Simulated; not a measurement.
# Cs3BaIr: what a guessed cell relaxes into, part 3 of 3

Where does this trial cell of Cs3BaIr go when cell and atoms are let free?

DFT PBE, scalar-relativistic, plane waves, PAW.

## (6) Changing settings: ecutwfc 550 eV

The input, input.yaml:

```yaml
crystal:
  lattice:
    - [6.730363431, 0.0, 0.0]
    - [0.0, 6.730363431, 0.0]
    - [0.0, 0.0, 6.730363431]
  atoms:
    - { symbol: Cs, position: [0.5, 0.0, 0.0] }
    - { symbol: Cs, position: [0.0, 0.5, 0.0] }
    - { symbol: Cs, position: [0.0, 0.0, 0.5] }
    - { symbol: Ba, position: [0.5, 0.5, 0.5] }
    - { symbol: Ir, position: [0.0, 0.0, 0.0] }
basis:
  ecutwfc: "550 eV"
kpoints:
  mp_grid: { grid: [6, 6, 6] }
hamiltonian:
  xc: pbe
scf:
  occupations: { method: gaussian, width: 0.1 }
output:
  forces: true
  eigenvalues: true
  stress: true
```

Command:

```sh
$ dft run input.yaml --threads 1 --pin off --max-ram 2048MiB --backend cpu --events-out ev --progress --plain --runs-dir out
```

Output (excerpt; [...] marks lines left out):

```text
Warning: RAYON_NUM_THREADS=1 ignored (pool sized by the plan → 1); use --threads N
[...]
Pseudopotentials: kind: paw
Pseudopotential: Cs, paw, valence charge 9, recommended cutoff 420 eV (normal), Cs.paw
Pseudopotential: Ba, paw, valence charge 10, recommended cutoff 420 eV (normal), Ba.paw
Pseudopotential: Ir, paw, valence charge 17, recommended cutoff 420 eV (normal), Ir.paw
Functional definition: PBE
[...]
Crystal: 5 atoms, lattice volume = 304.871 Å³
[...]
  atom   2  Cs     0.00000000     0.00000000    -0.00000000
  atom   3  Cs     0.00000000    -0.00000000     0.00000000
  atom   4  Ba     0.00000000     0.00000000     0.00000000
  atom   5  Ir    -0.00000000    -0.00000000     0.00000000
[...]
--- Stress (GPa, compression-positive) ---
        0.023159       0.000000       0.000000
        0.000000       0.023159      -0.000000
        0.000000      -0.000000       0.023159
  P = ⅓ Tr σ = 0.0232 GPa (0.232 kbar)
--- Band table (eV; the first three rows and the last of 20) ---
[...]
```

Run time: 21 s. Hardware: 1 thread of Intel Xeon Platinum 8259CL at 2.50GHz (Skylake/Cascade Lake), shared host; peak memory 0.77 GiB.

| run | ending | energy change | pressure (GPa) | gap (eV) | force (eV/Å) | cycles | time |
| --- | --- | --- | --- | --- | --- | --- | --- |
| step 5 | converged | 0 | 0.0 | 0.00 | 0.00 | - | 30 s |
| variant | converged | -0.6 meV/atom | 0.0 | 0.00 | 0.00 | 9 | 21 s |

Changing the cutoff moves the energy by -0.6 meV/atom. More plane waves (550 against 420 eV) lower the energy, so the reference carries about that much basis error.

## (7) Results

What follows sums up all 3 parts. Changes of volume or cell count from the first structure of part 1.

| quantity | value |
| --- | --- |
| symmetry at the end (tolerance 0.05 Å) | space group Pm-3m (No. 221) |
| conventional cell | a = 6.730 Å, b = 6.730 Å, c = 6.730 Å, α = 90.00°, β = 90.00°, γ = 90.00° |
| volume | 60.97 Å³/atom |
| energy over the elements | +0.76 eV/atom |
| gap on the mesh | none (metal) |

**Reading.** The space group Pm-3m (No. 221) is kept, and the volume per atom grows by 54.5 % from the first guess. The formation energy is positive, so the separate elements lie lower. No finished test with a distortion of lower symmetry is shown, so the end may be a saddle point. The runs treat Ir without spin-orbit coupling.
